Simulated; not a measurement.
# BiTeBr: the cell at several levels of theory, part 3 of 3

The system is BiTeBr as a Janus 2H monolayer, a generated structure that needn't be the ground state.

unnamed code, plane waves. The steps go on from the part before.

## 6. HSE06: cell and atoms

The cell of step 3 is the starting point.

Input file input.yaml:

```yaml
crystal:
  lattice:
    - [4.2005372429, 0.0, 0.0]
    - [-2.1002686214, 3.6377719619, 0.0]
    - [0.0, 0.0, 31.0286717608]
  atoms:
    - { symbol: Bi, position: [0.3333333333, 0.6666666667, 0.2917932316] }
    - { symbol: Te, position: [0.6666666667, 0.3333333333, 0.3510240691] }
    - { symbol: Br, position: [0.6666666667, 0.3333333333, 0.2273456314] }
  periodic: [true, true, false]
kpoints:
  mp_grid: { grid: [6, 6, 1] }
hamiltonian:
  xc: hse06
scf:
  occupations: { method: fermi_dirac, width: 0.02 }
relax:
  f_tol: 0.005
  cell: {}
output:
  write_density: true
  write_potential: true
  elf: true
  volumetric_format: npy
```

Command:

```
$ dft run input.yaml --threads 4 --pin off --max-ram 5529MiB --backend cpu --events-out ev --progress --plain --runs-dir out
```

The program printed:

```text
Warning: RAYON_NUM_THREADS=4 ignored (pool sized by the plan → 4); use --threads N
Engine: dft, x86_64-unknown-linux-gnu
Pseudopotentials: kind: paw
Pseudopotential: Bi, paw, valence charge 15, recommended cutoff 420 eV (normal), Bi.paw
Pseudopotential: Te, paw, valence charge 16, recommended cutoff 420 eV (normal), Te.paw
Pseudopotential: Br, paw, valence charge 7, recommended cutoff 420 eV (normal), Br.paw
Functional definition: HSE06
  parameter a = 0.25
  parameter omega = 0.11/bohr
  exchange = pbe_x - a*pbe_x_sr(omega) + a*exact_x_sr(omega)
  correlation = pbe_c
Crystal: 3 atoms, lattice volume = 474.137 Å³
Basis set: ecut = 420 eV, 9121 PW (Γ), exchange–correlation on 60×60×432 points (8 copies of the dense FFT grid, shifted against one another)
Bands: 23, of which v1, the nominal top of the filled ones, is band 19 counted from 1 (18 counted from 0)
Symmetry: 6 space group operations
Space group: P3m1 (ITA 156), of the structure as read, at distance tolerance 7.8e-5 Å
k-points: 7 of 36 (time reversal used)
Non-local potential: Bi, projectors of the file, l = 0: 2, l = 1: 2, l = 2: 2, l = 3: 2
Non-local potential: Te, projectors of the file, l = 0: 2, l = 1: 2, l = 2: 2, l = 3: 2
Non-local potential: Br, projectors of the file, l = 0: 2, l = 1: 2, l = 2: 2
PAW form: soft (Blöchl's): semilocal exchange-correlation on the pseudo side does not see the compensation charge
PAW frozen core: Bi, regenerated for the run's functional, and the local potential with it (the file was generated under x = pbe(κ = 0.804, μ = 0.2195149727645171), c = pbe(β = 0.06672455060314922))
PAW frozen core: Te, regenerated for the run's functional, and the local potential with it (the file was generated under x = pbe(κ = 0.804, μ = 0.2195149727645171), c = pbe(β = 0.06672455060314922))
PAW frozen core: Br, regenerated for the run's functional, and the local potential with it (the file was generated under x = pbe(κ = 0.804, μ = 0.2195149727645171), c = pbe(β = 0.06672455060314922))
PAW one-centre angular grid: Bi, 590 points (default); XC on 64 Gauss nodes
PAW one-centre angular grid: Te, 590 points (default); XC on 64 Gauss nodes
PAW one-centre angular grid: Br, 110 points (default); XC on 64 Gauss nodes
Initial density: superposition of atomic densities (neutral atoms: chi_scale 0, normalization atom), corrected by the library's trained network
Initial wavefunctions: pseudopotential atomic-orbital guess
Functional: x = pbe(κ = 0.804, μ = 0.2195149727645171), c = pbe(β = 0.06672455060314922), warm-up for x = pbe(κ = 0.804, μ = 0.2195149727645171) + 0.25 (exact − pbe) at short range (hse, ω = 0.20786987370883472 Å⁻¹), c = pbe(β = 0.06672455060314922); HSE06 as pw.x's `hse` composes it (authors' and Libxc's form: `xc: wpbeh`)
SCF iter   1: F=—  HF=-22160.832546 eV  |F-HF|=—  |Δ(HF+E_count)|=         —  Δρ=1.61e-3  dr2=1.30e-1  ethr=1.77e-3  ⟨swp⟩=17.6  Hψ=748  notcnv=0
preconditioner: auto → none  [insulator: Δε(μ)=1.858 eV  Ē_g=8.428 eV  σ=0.020 eV  W_gap=1.00  n_scr=46 (ndim 8)  ℏωp=7.2 eV  f_vac=0.753  D(μ)=0.00/eV (n_scr^D=0)]
SCF iter   2: F=—  HF=-22161.070548 eV  |F-HF|=—  |Δ(HF+E_count)|=   2.38e-1  Δρ=6.22e-3  dr2=3.04e0  ethr=3.42e-4  ⟨swp⟩=6.7  Hψ=471  notcnv=0  defer=6  recentre
SCF iter   3: F=—  HF=-22160.824293 eV  |F-HF|=—  |Δ(HF+E_count)|=   2.46e-1  Δρ=6.91e-4  dr2=1.50e-2  ethr=3.42e-4  ⟨swp⟩=6.0  Hψ=445  notcnv=0  defer=7
iter 4 solved again at ethr=1.69e-6 eV; its pass at ethr=3.95e-5 eV (dr2=6.44e-4 eV) is discarded
SCF iter   4: F=—  HF=-22160.824511 eV  |F-HF|=—  |Δ(HF+E_count)|=   2.18e-4  Δρ=3.40e-4  dr2=6.49e-4  ethr=1.69e-6  ⟨swp⟩=4.6  Hψ=801  notcnv=0  defer=6
SCF iter   5: F=—  HF=-22160.825419 eV  |F-HF|=—  |Δ(HF+E_count)|=   9.08e-4  Δρ=1.58e-4  dr2=1.01e-4  ethr=1.69e-6  ⟨swp⟩=4.0  Hψ=365  notcnv=0  defer=7
SCF iter   6: F=—  HF=-22160.825839 eV  |F-HF|=—  |Δ(HF+E_count)|=   4.19e-4  Δρ=4.25e-5  dr2=8.60e-6  ethr=2.66e-7  ⟨swp⟩=4.3  Hψ=383  notcnv=0  defer=7
SCF iter   7: F=—  HF=-22160.825854 eV  |F-HF|=—  |Δ(HF+E_count)|=   1.53e-5  Δρ=1.57e-5  dr2=1.49e-6  ethr=2.26e-8  ⟨swp⟩=4.3  Hψ=429  notcnv=0  defer=7
SCF iter   8: F=—  HF=-22160.825858 eV  |F-HF|=—  |Δ(HF+E_count)|=   3.93e-6  Δρ=3.94e-6  dr2=1.53e-7  ethr=3.92e-9  ⟨swp⟩=4.1  Hψ=398  notcnv=0  defer=5
SCF iter   9: F=—  HF=-22160.825752 eV  |F-HF|=—  |Δ(HF+E_count)|=   1.06e-4  Δρ=1.81e-6  dr2=3.26e-8  ethr=4.02e-10  ⟨swp⟩=3.9  Hψ=377  notcnv=0  defer=5
[... 5 lines left out ...]
SCF 1 converged in 14 iterations: F = -22160.825752 eV  dr2 = 1.41e-11
Initial density: handed on by an earlier stage of this run
Initial wavefunctions: those handed on with the density
Functional: x = pbe(κ = 0.804, μ = 0.2195149727645171) + 0.25 (exact − pbe) at short range (hse, ω = 0.20786987370883472 Å⁻¹), c = pbe(β = 0.06672455060314922); HSE06 as pw.x's `hse` composes it (authors' and Libxc's form: `xc: wpbeh`)
Exchange kernel: α = 0.2500, screened, ω = 0.2079 Å⁻¹, Wigner–Seitz truncation, v(0) = 1046.8599 eV·Å³, q-mesh 6×6×1, nearest image of the exchange supercell L = 25.20 Å, pair-density grid 20×20×135, without the augmentation charges, whose exchange is taken in its separable form by FFT convolution over the k-point mesh (sized by the pseudopotential files, 25×25×216 at the most)
Frozen-core exchange: fock
[... 2 lines left out ...]
preconditioner: auto → none  [insulator: Δε(μ)=2.396 eV  Ē_g=8.469 eV  σ=0.020 eV  W_gap=1.00  n_scr=46 (ndim 8)  ℏωp=6.8 eV  f_vac=0.751  D(μ)=0.00/eV (n_scr^D=0)]
[... 7 lines left out ...]
SCF 2 stopped early in 8 iterations: F = -22170.767665 eV  dr2 = 3.22e-6
  Residual-converged pass: ⟨swp⟩=6.0  Hψ=628  notcnv=0  max |occ|·‖R‖ = 5.7e-6 eV (tolerance 6.7e-6 eV)  dr2=3.41e-6  dr2_onsite=1.75e-7  max |Δocc| = 0.0e0
hybrid outer 1: dexx = +8.666e-3 eV, tail = 6.79e-5 eV
Exchange kernel: α = 0.2500, screened, ω = 0.2079 Å⁻¹, Wigner–Seitz truncation, v(0) = 1046.8599 eV·Å³, q-mesh 6×6×1, nearest image of the exchange supercell L = 25.20 Å, pair-density grid 20×20×135, without the augmentation charges, whose exchange is taken in its separable form by FFT convolution over the k-point mesh (sized by the pseudopotential files, 25×25×216 at the most)
Frozen-core exchange: fock
[... 1 line left out ...]
preconditioner: auto → none  [insulator: Δε(μ)=2.421 eV  Ē_g=8.431 eV  σ=0.020 eV  W_gap=1.00  n_scr=46 (ndim 8)  ℏωp=6.8 eV  f_vac=0.752  D(μ)=0.00/eV (n_scr^D=0)]
[... 4 lines left out ...]
SCF 3 stopped early in 5 iterations: F = -22170.767731 eV  dr2 = 3.09e-10
  Residual-converged pass: ⟨swp⟩=6.0  Hψ=612  notcnv=0  max |occ|·‖R‖ = 4.1e-7 eV (tolerance 4.2e-7 eV)  dr2=4.15e-10  dr2_onsite=3.34e-11  max |Δocc| = 0.0e0
hybrid outer 2: dexx = +6.225e-7 eV, tail = 1.27e-8 eV, Δε = 3.31e-3 eV (about 7.33e-5 eV left of the loop's levels), ΔF = 3.73e-3 eV/Å (tail 5.19e-4)
Exchange kernel: α = 0.2500, screened, ω = 0.2079 Å⁻¹, Wigner–Seitz truncation, v(0) = 1046.8599 eV·Å³, q-mesh 6×6×1, nearest image of the exchange supercell L = 25.20 Å, pair-density grid 20×20×135, without the augmentation charges, whose exchange is taken in its separable form by FFT convolution over the k-point mesh (sized by the pseudopotential files, 25×25×216 at the most)
Frozen-core exchange: fock
[... 4 lines left out ...]
SCF 4 converged in 4 iterations: F = -22170.767731 eV  dr2 = 1.98e-12
  Residual-converged pass: ⟨swp⟩=7.6  Hψ=755  notcnv=0  max |occ|·‖R‖ = 9.9e-9 eV (tolerance 1.0e-8 eV)  dr2=2.07e-12  dr2_onsite=2.39e-13  max |Δocc| = 0.0e0
hybrid outer 3: dexx = +2.442e-10 eV, tail = 9.11e-12 eV, Δε = 2.97e-5 eV (about 1.03e-6 eV left of the loop's levels), ΔF = 1.53e-4 eV/Å (tail 2.49e-5)
relax step   1: F+E_penalty+E_count = -22170.76773126 eV  Δ(F+E_penalty+E_count) = +0.000e0 eV  max|allowed force component| = 1.607e-1 eV/Å  Δτ_max = 0.0000 Å  P = -0.305 N/m  Ω = 474.137 Å³  fix = [c, alpha, beta]  reactions: c -0.000 N/m  (31 SCF iters, accepted)
Crystal: 3 atoms, lattice volume = 473.425 Å³
Exchange kernel: α = 0.2500, screened, ω = 0.2079 Å⁻¹, Wigner–Seitz truncation, v(0) = 1046.8590 eV·Å³, q-mesh 6×6×1, nearest image of the exchange supercell L = 25.18 Å, pair-density grid 20×20×135, without the augmentation charges, whose exchange is taken in its separable form by FFT convolution over the k-point mesh (sized by the pseudopotential files, 25×25×216 at the most)
Frozen-core exchange: fock
[... 2 lines left out ...]
preconditioner: auto → none  [insulator: Δε(μ)=2.547 eV  Ē_g=8.498 eV  σ=0.020 eV  W_gap=1.00  n_scr=46 (ndim 8)  ℏωp=6.8 eV  f_vac=0.754  D(μ)=0.00/eV (n_scr^D=0)]
[... 7 lines left out ...]
SCF 5 stopped early in 7 iterations: F = -22170.768002 eV  dr2 = 3.47e-5
  Residual-converged pass: ⟨swp⟩=5.9  Hψ=623  notcnv=0  max |occ|·‖R‖ = 6.5e-6 eV (tolerance 6.7e-6 eV)  dr2=3.42e-5  dr2_onsite=1.53e-6  max |Δocc| = 0.0e0
hybrid outer 1: dexx = +1.738e-1 eV, tail = 7.81e-4 eV
Exchange kernel: α = 0.2500, screened, ω = 0.2079 Å⁻¹, Wigner–Seitz truncation, v(0) = 1046.8590 eV·Å³, q-mesh 6×6×1, nearest image of the exchange supercell L = 25.18 Å, pair-density grid 20×20×135, without the augmentation charges, whose exchange is taken in its separable form by FFT convolution over the k-point mesh (sized by the pseudopotential files, 25×25×216 at the most)
Frozen-core exchange: fock
[... 1 line left out ...]
preconditioner: auto → none  [insulator: Δε(μ)=2.592 eV  Ē_g=8.509 eV  σ=0.020 eV  W_gap=1.00  n_scr=46 (ndim 8)  ℏωp=6.8 eV  f_vac=0.754  D(μ)=0.00/eV (n_scr^D=0)]
[... 5 lines left out ...]
SCF 6 stopped early in 6 iterations: F = -22170.768617 eV  dr2 = 8.00e-10
  Residual-converged pass: ⟨swp⟩=5.0  Hψ=528  notcnv=0  max |occ|·‖R‖ = 1.0e-6 eV (tolerance 1.2e-6 eV)  dr2=6.74e-10  dr2_onsite=4.27e-11  max |Δocc| = 0.0e0
hybrid outer 2: dexx = +1.121e-5 eV, tail = 1.39e-7 eV, Δε = 1.83e-2 eV (about 3.32e-4 eV left of the loop's levels), ΔF = 3.70e-1 eV/Å (tail 3.18e-2)
Exchange kernel: α = 0.2500, screened, ω = 0.2079 Å⁻¹, Wigner–Seitz truncation, v(0) = 1046.8590 eV·Å³, q-mesh 6×6×1, nearest image of the exchange supercell L = 25.18 Å, pair-density grid 20×20×135, without the augmentation charges, whose exchange is taken in its separable form by FFT convolution over the k-point mesh (sized by the pseudopotential files, 25×25×216 at the most)
Frozen-core exchange: fock
[... 1 line left out ...]
preconditioner: auto → none  [insulator: Δε(μ)=2.590 eV  Ē_g=8.510 eV  σ=0.020 eV  W_gap=1.00  n_scr=46 (ndim 8)  ℏωp=6.8 eV  f_vac=0.754  D(μ)=0.00/eV (n_scr^D=0)]
[... 4 lines left out ...]
SCF 7 converged in 5 iterations: F = -22170.768619 eV  dr2 = 4.59e-12
  Residual-converged pass: ⟨swp⟩=7.6  Hψ=742  notcnv=0  max |occ|·‖R‖ = 9.5e-9 eV (tolerance 1.0e-8 eV)  dr2=5.37e-12  dr2_onsite=9.23e-14  max |Δocc| = 0.0e0
hybrid outer 3: dexx = +1.800e-9 eV, tail = 4.91e-11 eV, Δε = 6.97e-5 eV (about 1.64e-6 eV left of the loop's levels), ΔF = 7.81e-3 eV/Å (tail 8.74e-4)
relax step   2: F+E_penalty+E_count = -22170.76861872 eV  Δ(F+E_penalty+E_count) = -8.875e-4 eV  max|allowed force component| = 1.753e-1 eV/Å  Δτ_max = 0.0336 Å  P = +0.117 N/m  Ω = 473.425 Å³  energy of the carried Pulay correction = +3.962e-5 eV  fix = [c, alpha, beta]  reactions: c +0.000 N/m  (18 SCF iters, accepted)
Crystal: 3 atoms, lattice volume = 472.856 Å³
Basis set: ecut = 420 eV, 9109 PW (Γ), exchange–correlation on 60×60×432 points (8 copies of the dense FFT grid, shifted against one another)
Exchange kernel: α = 0.2500, screened, ω = 0.2079 Å⁻¹, Wigner–Seitz truncation, v(0) = 1046.8583 eV·Å³, q-mesh 6×6×1, nearest image of the exchange supercell L = 25.17 Å, pair-density grid 20×20×135, without the augmentation charges, whose exchange is taken in its separable form by FFT convolution over the k-point mesh (sized by the pseudopotential files, 25×25×216 at the most)
Frozen-core exchange: fock
[... 2 lines left out ...]
preconditioner: auto → none  [insulator: Δε(μ)=2.514 eV  Ē_g=8.486 eV  σ=0.020 eV  W_gap=1.00  n_scr=46 (ndim 8)  ℏωp=6.8 eV  f_vac=0.753  D(μ)=0.00/eV (n_scr^D=0)]
[... 4 lines left out ...]
SCF iter   5: F=—  HF=-22170.772135 eV  |F-HF|=—  |Δ(HF+E_count)|=   4.96e-2  Δρ=7.35e-4  dr2=4.52e-3  ethr=1.25e-7  ⟨swp⟩=5.1  Hψ=732  notcnv=0
SCF iter   6: F=—  HF=-22170.770899 eV  |F-HF|=—  |Δ(HF+E_count)|=   1.24e-3  Δρ=4.26e-4  dr2=9.90e-4  ethr=1.25e-7  ⟨swp⟩=4.6  Hψ=614  notcnv=0
SCF iter   7: F=—  HF=-22170.770427 eV  |F-HF|=—  |Δ(HF+E_count)|=   4.71e-4  Δρ=6.13e-5  dr2=2.51e-5  ethr=1.25e-7  ⟨swp⟩=4.1  Hψ=587  notcnv=0
SCF iter   8: F=-22170.770419 eV  HF=-22170.770420 eV  |F-HF|=5.00e-7  |Δ(HF+E_count)|=   7.71e-6  Δρ=1.82e-5  dr2=4.77e-6  ethr=5.59e-8  ⟨swp⟩=3.0  Hψ=346  notcnv=0
SCF 8 stopped early in 8 iterations: F = -22170.770419 eV  dr2 = 4.77e-6
  Residual-converged pass: ⟨swp⟩=6.1  Hψ=641  notcnv=0  max |occ|·‖R‖ = 6.3e-6 eV (tolerance 6.7e-6 eV)  dr2=4.60e-6  dr2_onsite=1.93e-7  max |Δocc| = 0.0e0
hybrid outer 1: dexx = +5.076e-2 eV, tail = 1.97e-4 eV
Exchange kernel: α = 0.2500, screened, ω = 0.2079 Å⁻¹, Wigner–Seitz truncation, v(0) = 1046.8583 eV·Å³, q-mesh 6×6×1, nearest image of the exchange supercell L = 25.17 Å, pair-density grid 20×20×135, without the augmentation charges, whose exchange is taken in its separable form by FFT convolution over the k-point mesh (sized by the pseudopotential files, 25×25×216 at the most)
Frozen-core exchange: fock
SCF iter   1: F=—  HF=-22170.770618 eV  |F-HF|=—  |Δ(HF+E_count)|=         —  Δρ=5.86e-5  dr2=1.62e-5  ethr=2.59e-6  ⟨swp⟩=4.7  Hψ=362  notcnv=0
preconditioner: auto → none  [insulator: Δε(μ)=2.485 eV  Ē_g=8.486 eV  σ=0.020 eV  W_gap=1.00  n_scr=46 (ndim 8)  ℏωp=6.8 eV  f_vac=0.753  D(μ)=0.00/eV (n_scr^D=0)]
SCF iter   2: F=—  HF=-22170.770615 eV  |F-HF|=—  |Δ(HF+E_count)|=   3.09e-6  Δρ=1.27e-5  dr2=9.06e-7  ethr=4.13e-8  ⟨swp⟩=4.0  Hψ=456  notcnv=0
SCF iter   3: F=—  HF=-22170.770616 eV  |F-HF|=—  |Δ(HF+E_count)|=   1.58e-6  Δρ=4.98e-6  dr2=9.34e-8  ethr=2.02e-9  ⟨swp⟩=3.3  Hψ=428  notcnv=0
SCF iter   4: F=—  HF=-22170.770616 eV  |F-HF|=—  |Δ(HF+E_count)|=   1.13e-8  Δρ=1.64e-6  dr2=1.67e-8  ethr=2.27e-10  ⟨swp⟩=3.4  Hψ=382  notcnv=0
SCF iter   5: F=—  HF=-22170.770616 eV  |F-HF|=—  |Δ(HF+E_count)|=   2.84e-8  Δρ=7.03e-7  dr2=7.24e-9  ethr=3.04e-11  ⟨swp⟩=3.6  Hψ=385  notcnv=0
SCF iter   6: F=-22170.770616 eV  HF=-22170.770616 eV  |F-HF|=1.46e-11  |Δ(HF+E_count)|=   1.19e-9  Δρ=1.30e-7  dr2=1.22e-10  ethr=1.75e-11  ⟨swp⟩=3.0  Hψ=316  notcnv=0
SCF 9 stopped early in 6 iterations: F = -22170.770616 eV  dr2 = 1.22e-10
  Residual-converged pass: ⟨swp⟩=5.0  Hψ=545  notcnv=0  max |occ|·‖R‖ = 4.8e-7 eV (tolerance 5.1e-7 eV)  dr2=1.16e-10  dr2_onsite=6.44e-12  max |Δocc| = 0.0e0
```

It took 9.6 min on 4 threads of AMD EPYC (Zen 3), shared host.

The run was cut off at its time limit, and its values are not used.

## 7. All levels compared

This closing draws on all 3 parts.

```
 level  a (Å)  area (Å²/atom)  SCF geometries
   PBE  4.227           5.157              11
r2SCAN  4.201           5.094               5
PBEsol  4.136           4.938               6
   LDA  4.087           4.822               6
```

From the start to the first minimum the area moved by +30.4 %. LDA gives the smallest cell and PBE the largest; they differ by 7.0 % in area, a mean of 3.4 % in length. The meshes differ: PBE 12×12×1, r2SCAN 6×6×1, PBEsol 6×6×1, LDA 6×6×1, HSE06 6×6×1.
